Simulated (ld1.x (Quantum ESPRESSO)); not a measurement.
# Yb: generating and testing a PAW potential

Task: generate the file, and judge it by its errors in other configurations, its logarithmic derivatives, its ghosts and its cutoff.

Program: ld1.x (Quantum ESPRESSO) 7.5. Reference atom: PBE, scalar-relativistic, spherical and spin-unpolarised. All values are calculated.

### Step 1. The atom and the settings

Typed settings, in words:

- element: ytterbium (Yb, Z = 70)
- type: PAW
- frozen core: [Kr] 4d10
- valence charge: 24
- reference configuration: 4f14 5s2 5p6 5d0 6s2 6p0
- partial waves: 5s (bound): rcut 1.80, rcutus 1.90 bohr; 6s (bound): rcut 1.80, rcutus 1.90 bohr; 5p (bound): rcut 2.30, rcutus 2.45 bohr; 6p (bound, empty): rcut 2.30, rcutus 2.45 bohr; 5d (bound, empty): rcut 3.00, rcutus 3.90 bohr; 5d channel at 2.2 Ry: rcut 3.00, rcutus 3.90 bohr; 4f (bound): rcut 0.60, rcutus 0.70 bohr; 4f channel at 2.9 Ry: rcut 0.60, rcutus 0.70 bohr
- local potential: all-electron potential smoothed inside 0.70 bohr (lloc = -1)
- core correction: not asked for
- augmentation charge: PSQ, inside the norm-conserving radii

The outer shells as boxes (Hund's rule for the drawing; the calculation is spin-unpolarised):

```
[Kr] core
4d [↑↓][↑↓][↑↓][↑↓][↑↓]
4f [↑↓][↑↓][↑↓][↑↓][↑↓][↑↓][↑↓]
5s [↑↓]
5p [↑↓][↑↓][↑↓]
5d [  ][  ][  ][  ][  ]
6s [↑↓]
6p [  ][  ][  ]
```

An earlier all-electron run gives the scale for the radii.

All-electron outer shells of the reference configuration (PBE, scalar-relativistic, ld1.x):

```csv
shell,level (eV),outermost node (bohr),outermost maximum (bohr)
4p,-338.25,0.26,0.48
4d,-177.93,0.24,0.49
5s,-54.92,0.58,1.07
5p,-27.42,0.62,1.24
6s,-3.92,1.47,3.28
4f,-3.01,–,0.49
6p,-1.11,1.81,4.66
5d,-0.67,0.70,2.12
```

### Step 2. The generation run

The input, Yb.in:

```
 &input
   title='Yb', zed=70., rel=1, dft='PBE', iswitch=3,
   config='[Xe] 4f14 5d0 6s2 6p0',
   nld=4, rlderiv=4.25, eminld=-6.0, emaxld=5.0, deld=0.02
 /
 &inputp
   pseudotype=3, lpaw=.true., tm=.true., lloc=-1, rcloc=0.70,
   nlcc=.false.,
   which_augfun='PSQ', rmatch_augfun_nc=.true.,
   file_pseudopw='Yb.UPF', file_wfcaegen='ae.wfc', file_wfcncgen='nc.wfc', file_beta='beta', file_chi='chi', file_wfcusgen='us.wfc'
 /
8
5S  1  0   2.00   0.00  1.80  1.90  0.0
6S  2  0   2.00   0.00  1.80  1.90  0.0
5P  2  1   6.00   0.00  2.30  2.45  0.0
6P  3  1   0.00   0.00  2.30  2.45  0.0
5D  3  2   0.00   0.00  3.00  3.90  0.0
5D  3  2   0.00   2.20  3.00  3.90  0.0
4F  4  3  14.00   0.00  0.60  0.70  0.0
4F  4  3   0.00   2.90  0.60  0.70  0.0
 &test
   configts(1)='4f14 5s2 5p6 5d0 6s2 6p0'
 /
```

Started as:

```console
$ ld1.x < Yb.in > Yb.out
```

What the program wrote to Yb.out (without the banner and most projector matrices):

```text
     Program LD1 v.7.5
     --------------------------- All-electron run ----------------------------

     Yb
     scalar relativistic calculation

     atomic number is 70.00
     dft =PBE   lsd =0 sic =0 latt =0  beta=0.20 tr2=1.0E-14
     Exchange-correlation= PBE
                           (   1   4   3   4   0   0   0)
     mesh =1269 r(mesh) =  99.63413 a.u. xmin = -7.00 dx = 0.01250
     1 Ry =  13.60569312 eV, c = 137.03599908

     n l     nl                  e(Ry)          e(Ha)          e(eV)
     1 0     1S 1( 2.00)     -4501.4844     -2250.7422    -61245.8154
     2 0     2S 1( 2.00)      -762.6556      -381.3278    -10376.4579
     2 1     2P 1( 6.00)      -672.0889      -336.0445     -9144.2359
     3 0     3S 1( 2.00)      -171.9014       -85.9507     -2338.8370
     3 1     3P 1( 6.00)      -144.6057       -72.3028     -1967.4603
     4 0     4S 1( 2.00)       -33.8182       -16.9091      -460.1197
     4 1     4P 1( 6.00)       -24.8609       -12.4305      -338.2503
     3 2     3D 1(10.00)      -111.3992       -55.6996     -1515.6638
     5 0     5S 1( 2.00)        -4.0368        -2.0184       -54.9231
     5 1     5P 1( 6.00)        -2.0154        -1.0077       -27.4211
     4 2     4D 1(10.00)       -13.0777        -6.5388      -177.9311
     4 3     4F 1(14.00)        -0.2214        -0.1107        -3.0118
     5 2     5D 1( 0.00)        -0.0489        -0.0245        -0.6658
     6 0     6S 1( 2.00)        -0.2880        -0.1440        -3.9184
     6 1     6P 1( 0.00)        -0.0813        -0.0406        -1.1057

     final scf error:  2.3E-15 reached in  38 iterations

     Etot =  -28119.618122 Ry,  -14059.809061 Ha, -382586.894903 eV

     Ekin =   30648.268580 Ry,   15324.134290 Ha,  416990.937056 eV
     Encl =  -69224.606105 Ry,  -34612.303052 Ha, -941848.747218 eV
     Eh   =   11042.278697 Ry,    5521.139348 Ha,  150237.855324 eV
     Exc  =    -585.559294 Ry,    -292.779647 Ha,   -7966.940066 eV

     normalization and overlap integrals

     s(1S/1S) =  1.000000  <r> =   0.0197  <r2> =    0.0005  r(max) =   0.0123
     s(2S/2S) =  1.000000  <r> =   0.0833  <r2> =    0.0082  r(max) =   0.0708
     s(2P/2P) =  1.000000  <r> =   0.0741  <r2> =    0.0067  r(max) =   0.0572
     s(3S/3S) =  1.000000  <r> =   0.2167  <r2> =    0.0537  r(max) =   0.1997
     s(3P/3P) =  1.000000  <r> =   0.2162  <r2> =    0.0542  r(max) =   0.1972
     s(4S/4S) =  1.000000  <r> =   0.4879  <r2> =    0.2688  r(max) =   0.4557
     s(4P/4P) =  1.000000  <r> =   0.5182  <r2> =    0.3057  r(max) =   0.4790
     s(3D/3D) =  1.000000  <r> =   0.1961  <r2> =    0.0451  r(max) =   0.1595
     s(5S/5S) =  1.000000  <r> =   1.2082  <r2> =    1.6466  r(max) =   1.0661
     s(5P/5P) =  1.000000  <r> =   1.4508  <r2> =    2.4071  r(max) =   1.2386
     s(4D/4D) =  1.000000  <r> =   0.5600  <r2> =    0.3644  r(max) =   0.4912
     s(4F/4F) =  1.000001  <r> =   0.7913  <r2> =    0.8865  r(max) =   0.4851
     s(5D/5D) =  1.000000  <r> =   3.9147  <r2> =   20.6167  r(max) =   2.1202
     s(6S/6S) =  1.000000  <r> =   3.9257  <r2> =   17.6385  r(max) =   3.2838
     s(6P/6P) =  1.000000  <r> =   5.8547  <r2> =   39.8916  r(max) =   4.6600

     ------------------------ End of All-electron run ------------------------

     --------------------- Generating PAW atomic setup --------------------

      Generating local potential from pseudized AE potential:
      Matching radius rcloc =   0.7000

      Local pseudo, rcloc= 0.706 Estimated cut-off energy=    49.81 Ry

      Computing core charge for PAW:

       r > 0.60 : true rho core
       r < 0.60 : rho core = a sin(br)/r    a=  92.35  b=   4.15

      Integrated core pseudo-charge :  19.96
      Wfc-us  5S rcutus= 1.918  Estimated cut-off energy=    14.88 Ry
      Wfc-us  6S rcutus= 1.918  Estimated cut-off energy=    29.82 Ry
      Wfc-us  5P rcutus= 2.463  Estimated cut-off energy=    14.16 Ry
      Wfc-us  6P rcutus= 2.463  Estimated cut-off energy=    26.44 Ry
      Wfc-us  5D rcutus= 3.863  Estimated cut-off energy=     7.60 Ry
      Wfc-us  5D rcutus= 3.863  Estimated cut-off energy=     9.32 Ry
      Wfc-us  4F rcutus= 0.706  Estimated cut-off energy=   311.92 Ry
      Wfc-us  4F rcutus= 0.706  Estimated cut-off energy=   325.99 Ry

     Required augmentation: PSQ   radius:    3.900000

     Q pseudized with Bessel functions
     Expected ecutrho=    1787.1380 due to l1=  3   l2=  3

     Estimated PAW energy =-1011.418051 Ryd

     The PAW screened D coefficients
    27.14891    12.44845     0.00000     0.00000     0.00000     0.00000
     0.00000     0.00000
    12.44845     5.62919     0.00000     0.00000     0.00000     0.00000
     0.00000     0.00000
     0.00000     0.00000     1.13586     1.75804     0.00000     0.00000
     0.00000     0.00000
     0.00000     0.00000     1.75804     1.22079     0.00000     0.00000
     0.00000     0.00000
     0.00000     0.00000     0.00000     0.00000    -0.05444     0.06049
     0.00000     0.00000
     0.00000     0.00000     0.00000     0.00000     0.06049     0.30501
     0.00000     0.00000
     0.00000     0.00000     0.00000     0.00000     0.00000     0.00000
    -4.66389    -3.13592
     0.00000     0.00000     0.00000     0.00000     0.00000     0.00000
    -3.13592    -2.07729

     The PAW descreened D coefficients (US)
     8.93212     2.30717     0.00000     0.00000     0.00000     0.00000
     0.00000     0.00000
     2.30717     1.31790     0.00000     0.00000     0.00000     0.00000
     0.00000     0.00000
     0.00000     0.00000     9.09188     0.01569     0.00000     0.00000
     0.00000     0.00000
     0.00000     0.00000     0.01569    -2.25459     0.00000     0.00000
     0.00000     0.00000
     0.00000     0.00000     0.00000     0.00000     1.10590     2.41613
     0.00000     0.00000
     0.00000     0.00000     0.00000     0.00000     2.41613     3.78965
     0.00000     0.00000
     0.00000     0.00000     0.00000     0.00000     0.00000     0.00000
    18.43011    -0.61890
     0.00000     0.00000     0.00000     0.00000     0.00000     0.00000
    -0.61890     5.25308

     ------------------- End of pseudopotential generation -------------------

     [... the all-electron block is printed once more ...]


     Computing logarithmic derivative in   4.24302
     Computing logarithmic derivative in   4.24302
     Computing the partial wave expansion
     R is outside the sphere for l=    0 j= 0.00
     R is outside the sphere for l=    0 j= 0.00
     R is outside the sphere for l=    1 j= 0.00
     R is outside the sphere for l=    1 j= 0.00
     R is outside the sphere for l=    2 j= 0.00
     R is outside the sphere for l=    2 j= 0.00
     R is outside the sphere for l=    3 j= 0.00
     R is outside the sphere for l=    3 j= 0.00

     ---------------------- Testing the pseudopotential ----------------------

     Yb
     scalar relativistic calculation

     atomic number is 70.00   valence charge is 24.00
     dft = SLA  PW   PBX  PBC   lsd =0 sic =0 latt =0  beta=0.20 tr2=1.0E-14
     mesh =1269 r(mesh) =  99.63413 xmin = -7.00 dx = 0.01250

     n l     nl             e AE (Ry)        e PS (Ry)    De AE-PS (Ry)
     4 3     4F   1(14.00)       -0.22136       -0.22166        0.00030
     1 0     5S   1( 2.00)       -4.03678       -4.03725        0.00048
     2 1     5P   1( 6.00)       -2.01541       -2.01580        0.00039
     3 2     5D   1( 0.00)       -0.04894       -0.04912        0.00018
     2 0     6S   1( 2.00)       -0.28800       -0.28813        0.00013
     3 1     6P   1( 0.00)       -0.08127       -0.08137        0.00010

     eps = 1.1E-15  iter = 15

     Etot =  -28119.618122 Ry,  -14059.809061 Ha, -382586.894903 eV
     Etotps = -1011.414614 Ry,    -505.707307 Ha,  -13760.996861 eV

     Ekin =     892.305227 Ry,     446.152613 Ha,   12140.431087 eV
     Encl =   -1797.783179 Ry,    -898.891590 Ha,  -24460.086238 eV
     Ehrt =     479.621917 Ry,     239.810959 Ha,    6525.588624 eV
     Ecxc =    -585.558579 Ry,    -292.779290 Ha,   -7966.930335 eV

     ---------------------- End of pseudopotential test ----------------------
```

Wall time 2.6 s (1 thread of Neoverse-V2, shared host). This counts the later configuration tests of the new file too.

All-electron and pseudo partial waves u(r) = r·R(r), from the program's wave files:

```csv
r (bohr),4f AE,4f PS
0.195,0.5133,0.1093
0.390,1.0974,0.7888
0.585,1.1096,1.1076
0.780,0.9311,0.9311
0.975,0.7440,0.7440
1.170,0.5892,0.5892
1.365,0.4681,0.4681
1.560,0.3746,0.3746
1.755,0.3026,0.3026
1.950,0.2467,0.2467
2.145,0.2031,0.2031
2.340,0.1687,0.1687
2.535,0.1414,0.1414
2.730,0.1194,0.1194
2.925,0.1017,0.1017
3.120,0.0872,0.0872
3.315,0.0753,0.0753
3.510,0.0653,0.0653
3.705,0.0569,0.0569
3.900,0.0497,0.0497
4.095,0.0436,0.0436
4.290,0.0384,0.0384
4.485,0.0338,0.0338
4.680,0.0298,0.0298
4.875,0.0264,0.0264
5.070,0.0233,0.0233
```

[end of part 1 of 2]
